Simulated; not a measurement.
# ZrSe2: the cost of one run

Method: DFT PBE+D3(BJ), scalar-relativistic, plane waves, PAW.

20 further runs of the same task are left out: 20 set aside as unsound or not needed.

**1. The system as given**

Symmetry: P-3m1, No. 164, trigonal system. Conventional cell: a = 3.567 Å, b = 3.567 Å, c = 32.000 Å, α = 90.00°, β = 90.00°, γ = 120.00°. Zr (site symmetry -3m) has 6 Se at 2.60 Å as nearest neighbours. Se (site symmetry 3m) has 3 Zr at 2.60 Å as nearest neighbours.

As a file:

```xyz
3
Lattice="3.5670 0.0000 0.0000 -1.7835 3.0891 0.0000 0.0000 0.0000 32.0000" Properties=species:S:1:pos:R:3 pbc="T T T"
Zr    0.0000    0.0000   16.0000
Se    0.0000    2.0594   17.5940
Se    1.7835    1.0297   14.4060
```

This is the geometry of the first run shown, built on a cell relaxed beforehand with the same method.

**2. What is varied**

Atoms count from 1 in the order of the input.

The lattice constant and the thickness of a sheet are varied, nothing relaxed.

The axes are (1) lattice constant a of the sheet (both vectors scaled alike): 7 values from 3.567 to 3.942 Å; (2) thickness: height of Se2 above Se3, all heights scaled alike: 7 values from 2.980 to 3.395 Å.

Nothing else is relaxed. Points are written as (first, second).

**3. Grid point (3.567 Å, 3.188 Å)**

Along c the cell is not periodic, so the sheet has no images above or below.

Input file input.yaml:

```yaml
crystal:
  lattice:
    - [3.567, 0.0, 0.0]
    - [-1.7835, 3.0891126153, 0.0]
    - [0.0, 0.0, 32.0]
  atoms:
    - { symbol: Zr, position: [0.0, 0.0, 0.5] }
    - { symbol: Se, position: [0.3333333333, 0.6666666667, 0.5498125] }
    - { symbol: Se, position: [0.6666666667, 0.3333333333, 0.4501875] }
  periodic: [true, true, false]
basis:
  ecutwfc: 420
kpoints:
  mp_grid: { grid: [12, 12, 1] }
hamiltonian:
  xc: pbe
  dispersion: d3bj
scf:
  occupations: { method: gaussian, width: 0.02 }
output:
  forces: true
  stress: true
  eigenvalues: true
  write_density: true
  write_potential: true
  elf: true
  volumetric_format: npy
```

Command:

```sh
dft run input.yaml --threads 1 --pin off --max-ram 3072MiB --backend cpu --events-out ev --progress --plain --runs-dir out
```

Q: Estimate wall time and peak memory on 1 thread of Arm Neoverse V2, shared host.

About 13 s, with a peak of 0.6 GiB.
